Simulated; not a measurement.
# InSb3N: lattice vibrations and screening, part 4 of 4

The task, for InSb3N: relax the cell, tighten the relaxation for response calculations, compute the phonons at Γ and, if it has a gap, its response to an electric field and read the electric field gradients at the nuclei.

DFT PBE, scalar-relativistic, plane waves, PAW. The steps go on from the part before. The cell was made up by rule, so the compound may not exist in this form.

## (6) Linear response at Γ

The input, input.yaml:

```yaml
crystal:
  lattice:
    - [4.8544862454, 0.0, 0.0]
    - [0.0, 4.8544862454, 0.0]
    - [0.0, 0.0, 4.8544862454]
  atoms:
    - { symbol: In, position: [0.0, 0.0, 0.0] }
    - { symbol: Sb, position: [0.5, 0.5, 0.0] }
    - { symbol: Sb, position: [0.0, 0.5, 0.5] }
    - { symbol: Sb, position: [0.5, 0.0, 0.5] }
    - { symbol: "N", position: [0.5, 0.5, 0.5] }
basis:
  ecutwfc: 420
kpoints:
  mp_grid: { grid: [8, 8, 8] }
hamiltonian:
  xc: pbe
scf:
  occupations: { method: fermi_dirac, width: 0.15 }
output:
  eigenvalues: true
phonons:
  method: dfpt
  eigenvectors: true
```

Standard output:

```text
Warning: RAYON_NUM_THREADS=1 ignored (pool sized by the plan → 1); use --threads N
band count auto-derived: 39 (N_el = 63.0; filled up to band 32; 38 by the electrons, moments and atoms)
zone centre: on kpoints.mp_grid the ground state, and the responses unless they are solved on pairs of k-points, stand on 125 of the mesh's 512 k-points, reduced under 8 symmetry operations, with k and −k counted as one. Each operation leaves every solved displacement unchanged or reverses it
Engine: dft, x86_64-unknown-linux-gnu
Pseudopotentials: kind: paw
Pseudopotential: In, paw, valence charge 13, recommended cutoff 420 eV (normal), In.paw
Pseudopotential: Sb, paw, valence charge 15, recommended cutoff 420 eV (normal), Sb.paw
Pseudopotential: N, paw, valence charge 5, recommended cutoff 420 eV (normal), N.paw
Functional definition: PBE
  parameter kappa = 0.804
  parameter beta = 0.06672455060314922
  exchange = pbe_x(kappa = kappa, mu = beta*pi^2/3)
  correlation = pbe_c(beta = beta)
Crystal: 5 atoms, lattice volume = 114.401 Å³
Basis set: ecut = 420 eV, 2205 PW (Γ), exchange–correlation on 72×72×72 points (8 copies of the dense FFT grid, shifted against one another)
Bands: 39, of which v1, the nominal top of the filled ones, is band 32 counted from 1 (31 counted from 0)
Symmetry: 48 space group operations
k-points: 125 of 512 (irreducible under 8 space group operations)
Non-local potential: In, projectors of the file, l = 0: 2, l = 1: 2, l = 2: 2, l = 3: 2
Non-local potential: Sb, projectors of the file, l = 0: 2, l = 1: 2, l = 2: 2, l = 3: 2
Non-local potential: N, projectors of the file, l = 0: 2, l = 1: 2, l = 2: 1
PAW form: soft (Blöchl's): semilocal exchange-correlation on the pseudo side does not see the compensation charge
PAW one-centre angular grid: In, 590 points (default); XC on 64 Gauss nodes
PAW one-centre angular grid: Sb, 590 points (default); XC on 64 Gauss nodes
PAW one-centre angular grid: N, 110 points (default); XC on 64 Gauss nodes
Initial density: superposition of atomic densities (neutral atoms: chi_scale 0, normalization atom), corrected by the library's trained network
Initial wavefunctions: pseudopotential atomic-orbital guess
Functional: x = pbe(κ = 0.804, μ = 0.2195149727645171), c = pbe(β = 0.06672455060314922)
SCF iter   1: F=—  HF=-25432.699650 eV  |F-HF|=—  |Δ(HF+E_count)|=         —  Δρ=1.67e-3  dr2=2.19e-3  ethr=1.77e-3  ⟨swp⟩=7.0  Hψ=20706  notcnv=0
preconditioner: auto → Kerker (q_TF=auto, 2.470 Å⁻¹)  [metal: Δε(μ)=0.039 eV  Ē_g=11.167 eV  σ=0.150 eV  W_gap=0.06  n_scr=26 (ndim 8)  ℏωp=19.9 eV  f_vac=0.000  D(μ)=3.34/eV (n_scr^D=26)]
SCF iter   2: F=—  HF=-25432.697894 eV  |F-HF|=—  |Δ(HF+E_count)|=   1.76e-3  Δρ=1.10e-3  dr2=1.12e-3  ethr=3.48e-6  ⟨swp⟩=2.0  Hψ=9815  notcnv=0
SCF iter   3: F=—  HF=-25432.697902 eV  |F-HF|=—  |Δ(HF+E_count)|=   7.76e-6  Δρ=3.99e-4  dr2=1.94e-4  ethr=1.77e-6  ⟨swp⟩=2.0  Hψ=8622  notcnv=0
SCF iter   4: F=—  HF=-25432.697908 eV  |F-HF|=—  |Δ(HF+E_count)|=   5.38e-6  Δρ=1.56e-4  dr2=3.03e-5  ethr=3.09e-7  ⟨swp⟩=2.2  Hψ=6717  notcnv=0
SCF iter   5: F=—  HF=-25432.697903 eV  |F-HF|=—  |Δ(HF+E_count)|=   4.12e-6  Δρ=3.48e-5  dr2=2.29e-6  ethr=4.81e-8  ⟨swp⟩=2.8  Hψ=9278  notcnv=0
SCF iter   6: F=—  HF=-25432.697901 eV  |F-HF|=—  |Δ(HF+E_count)|=   1.99e-6  Δρ=1.02e-5  dr2=2.80e-7  ethr=3.63e-9  ⟨swp⟩=3.0  Hψ=9414  notcnv=0
SCF iter   7: F=—  HF=-25432.697901 eV  |F-HF|=—  |Δ(HF+E_count)|=   5.06e-8  Δρ=3.91e-6  dr2=1.76e-8  ethr=4.44e-10  ⟨swp⟩=2.0  Hψ=6843  notcnv=0
SCF iter   8: F=—  HF=-25432.697901 eV  |F-HF|=—  |Δ(HF+E_count)|=   4.15e-9  Δρ=1.02e-6  dr2=6.93e-10  ethr=2.79e-11  ⟨swp⟩=2.1  Hψ=7118  notcnv=0
SCF iter   9: F=—  HF=-25432.697901 eV  |F-HF|=—  |Δ(HF+E_count)|=  2.18e-11  Δρ=1.20e-7  dr2=1.50e-11  ethr=1.10e-12  ⟨swp⟩=2.0  Hψ=8982  notcnv=0
SCF iter  10: F=-25432.697901 eV  HF=-25432.697901 eV  |F-HF|=3.64e-12  |Δ(HF+E_count)|=  7.28e-12  Δρ=2.25e-8  dr2=4.65e-13  ethr=1.00e-12  ⟨swp⟩=5.9  Hψ=19445  notcnv=0
SCF 1 converged in 10 iterations: F = -25432.697901 eV  dr2 = 4.65e-13
DFPT response loops at Γ: preconditioner auto → Kerker (q_TF=auto, 2.470 Å⁻¹) (partly filled bands, converged f_vac=0.000); β = 1.00, the filter's whole step (`scf.mixing.beta` (0.50) is not read by the response loops under this deck's `scf.mixing.preconditioner`; to damp them name `kerker` or `kerker_dos`, under which they read `scf.mixing.beta`, and type it under 1.00, their step now; both keys bind the ground state too); Broyden in place of MSR1
SCF converged after 10 iterations
Free energy (F): -25432.697901 eV
Harris-Foulkes:  -25432.697901 eV  (|F-HF|=3.64e-12)
Internal energy: -25432.460552 eV  (E = F + TS)
E sigma→0 (E₀):  -25432.579227 eV
Entropy (-TS):   -0.237349 eV (-47.470 meV/atom)
Fermi energy:    10.983079 eV
--- Per-component energies (eV) ---
  E_band       = -456.084291
  E_kinetic    = 987.052126
  E_local      = -5662.108557  (includes V_loc(G=0)·N_el)
  E_nonlocal   = 1497.243350
  E_hartree    = 2490.403585
  E_xc         = -690.418011
  E_vxc        = -463.703274  (∫ρ·V_xc dr)
  E_paw        = -18002.008552  (= ΣΔE_a)
  E_vpaw       = -1795.375189  (= ΣTr[D̂ρ^β])
  E_aug_tail   = 0.000109  (compensation charges beyond the density's cutoff)
  E_ewald      = -6052.624601
  E_smearing   = -0.237349  (= −TS)
  E_closure    = 0.000000  (closes the sum)
  Σ components = -25432.697901   (vs F -25432.697901, Δ=0.00e0)
--- Band table (eV; the first three rows and the last of 125) ---
  k-point 0: bands = ["-18.3558", "-18.3315", "-18.3315", "-18.3315", "-18.2777", "-18.2777", "-18.2427", "-18.2427", "-18.2427", "-18.2305", "-18.2305", "-18.2146", "-18.2146", "-18.2146", "-18.1835", "-4.2983", "-3.3583", "-3.3583", "-3.3468", "-3.3468", "-3.3468", "1.6161", "3.3883", "3.3883", "4.9446", "4.9446", "4.9446", "8.4723", "9.8224", "9.8224", "9.8224", "11.4173", "11.4173", "11.4173", "15.7392", "15.7392", "16.0134", "16.0134", "16.0134"]
  k-point 1: bands = ["-18.3530", "-18.3314", "-18.3282", "-18.3282", "-18.2799", "-18.2776", "-18.2462", "-18.2462", "-18.2427", "-18.2304", "-18.2289", "-18.2147", "-18.2146", "-18.2146", "-18.1850", "-4.2636", "-3.3576", "-3.3564", "-3.3484", "-3.3484", "-3.3468", "1.5225", "2.8733", "3.4063", "5.0045", "5.0045", "5.8097", "7.9404", "9.7610", "9.7610", "10.4356", "11.1250", "11.2607", "11.2607", "15.5391", "15.8603", "15.8603", "16.0858", "16.2925"]
  k-point 2: bands = ["-18.3453", "-18.3310", "-18.3188", "-18.3188", "-18.2861", "-18.2776", "-18.2560", "-18.2560", "-18.2427", "-18.2301", "-18.2244", "-18.2151", "-18.2147", "-18.2147", "-18.1892", "-4.1744", "-3.3559", "-3.3522", "-3.3522", "-3.3517", "-3.3467", "1.1491", "2.4665", "3.4512", "5.1624", "5.1624", "7.1552", "7.3853", "9.5090", "9.5090", "10.5690", "11.0752", "11.0752", "11.4276", "14.7804", "15.5509", "15.5509", "16.0100", "16.2960"]
  k-point 124: bands = ["-18.3193", "-18.3193", "-18.3193", "-18.2891", "-18.2891", "-18.2891", "-18.2777", "-18.2777", "-18.2777", "-18.2346", "-18.2067", "-18.2067", "-18.2018", "-18.2018", "-18.2018", "-3.6091", "-3.3777", "-3.3777", "-3.3777", "-3.3298", "-3.3298", "1.3807", "1.3807", "1.3807", "6.2025", "6.2025", "6.2025", "6.4314", "10.2481", "10.2481", "10.2481", "10.6314", "13.8317", "13.8317", "14.4134", "14.4134", "14.4134", "17.1891", "17.1891"]
--- Phonons (Γ-DFPT): 4 representative perturbations + reference, on 125 of 512 k-points (Σ response iterations 12) ---
  k mesh reduced under 8 symmetry operations, with k and −k counted as one. Each operation leaves every solved displacement unchanged or reverses it
  ASR residual: 3.089e-4 → 0.000e0 eV/Å²; symmetrization residual: 5.895e-6 eV/Å²
  ASR residual per site (eV/Å²): 2.41e-5 9.02e-5 9.02e-5 9.02e-5 3.09e-4
  Γ frequencies (cm⁻¹): -282.25 -282.25 -282.25 0.00 0.00 0.00 27.96 27.96 27.96 47.98 47.98 47.98 88.42 88.42 88.42
  non-analytic LO–TO correction: not included (Born effective charges unavailable; polar crystals: no LO–TO splitting at Γ)
```

It took 2.5 min on 1 thread of an x86-64 CPU, shared host; peak memory 2.2 GiB.

The optical modes at Γ, the three translations left out (i: imaginary):

```tsv
cm⁻¹	THz	modes
282i	8.46i	3
28	0.84	3
48	1.44	3
88	2.65	3
```

Displacements in the most unstable mode (282i cm⁻¹), eigenvector over the root of the mass, scaled so that the longest move is 1. It is one member of a degenerate level, so its direction within the level is arbitrary.

```tsv
atom	x	y	z
In1	0.00	0.00	0.00
Sb2	0.00	0.00	0.11
Sb3	0.00	0.00	0.00
Sb4	0.00	0.04	0.00
N5	0.00	-0.29	-0.96
```

Displacements in the highest mode (88 cm⁻¹), eigenvector over the root of the mass, scaled so that the longest move is 1. It is one member of a degenerate level, so its direction within the level is arbitrary.

```tsv
atom	x	y	z
In1	-0.05	-0.02	-0.65
Sb2	0.06	0.02	-0.90
Sb3	-0.07	0.02	0.81
Sb4	0.06	-0.02	0.81
N5	-0.08	-0.03	-1.00
```

## (7) Electric field gradients at the nuclei

Changes to input.yaml since step 6:

```diff
@@ -20,5 +20,11 @@
 output:
+  forces: true
+  stress: true
   eigenvalues: true
-phonons:
-  method: dfpt
-  eigenvectors: true
+  efg: {}
+checkpoint:
+  read: start.run
+  write: ck
+  compress: false
+  write_wavefunctions: false
+  write_every: 100000
```

Standard output (excerpt; [...] marks lines left out):

```text
Warning: RAYON_NUM_THREADS=1 ignored (pool sized by the plan → 1); use --threads N
band count auto-derived: 39 (N_el = 63.0; filled up to band 32; 38 by the electrons, moments and atoms)
In, Sb: output.efg is read without spin–orbit coupling, which moves field gradients at and beside such atoms by some per cent and up to a factor of two; PAW files take it under magnetization.noncollinear and magnetization.spin_orbit
[...]
[... 1 set-up line as earlier in the session ...]
[...]
            electrostatic potential = -7940.832157 V   contact ρ = none
  atom   2  Sb V_zz =   +27.966875   η = 0.0000   by run symmetry: allowed
            electrostatic potential = -8410.914975 V   contact ρ = none
  atom   3  Sb V_zz =   +27.966875   η = 0.0000   by run symmetry: allowed
            electrostatic potential = -8410.914975 V   contact ρ = none
[...]
            electrostatic potential = -8410.914975 V   contact ρ = none
[...]
            electrostatic potential = -519.165320 V   contact ρ = none
--- Band table (eV; the first three rows and the last of 35) ---
[...]
```

Wall time 5.8 s (1 thread of an x86-64 CPU, shared host); peak memory 0.64 GiB.

Field gradients at the distinct sites:

```tsv
atom	V_zz (10²¹ V/m²)	η
In1	0.000	zero by symmetry
Sb2	27.97	0.00
N5	0.000	zero by symmetry
```

## (8) Results

What follows sums up all 4 parts. Changes of volume or cell count from the first structure of part 1.

| quantity | value |
| --- | --- |
| relaxed cell | a = 4.854 Å, b = 4.854 Å, c = 4.854 Å, α = 90.00°, β = 90.00°, γ = 90.00° |
| space group (0.01 Å) | Pm-3m (No. 221) |
| volume | 22.88 Å³/atom |
| formation energy (elements from runs with the same settings, not shown) | +0.55 eV/atom |
| optical modes at Γ | 282i to 88 cm⁻¹ |
| largest V_zz, in size | 27.97 ×10²¹ V/m² at Sb |

What this shows: The volume changed by +80 %, so the start was far from this level's equilibrium or the structure changed its character. 3 of the 12 optical modes at Γ are imaginary, down to 282i cm⁻¹: the structure is a saddle point and would distort without enlarging its cell. Sb2 feels the strongest gradient, 27.97 ×10²¹ V/m². η is zero at all sites: each lies on an axis of threefold or higher symmetry, or has no gradient. Spin-orbit coupling is left out, which matters for gradients at heavy nuclei. Spin-orbit coupling is left out for Sb. The final runs have no spin polarisation, so no magnetic state was tried and one may lie lower. For a metal these values are sensitive to the k mesh.
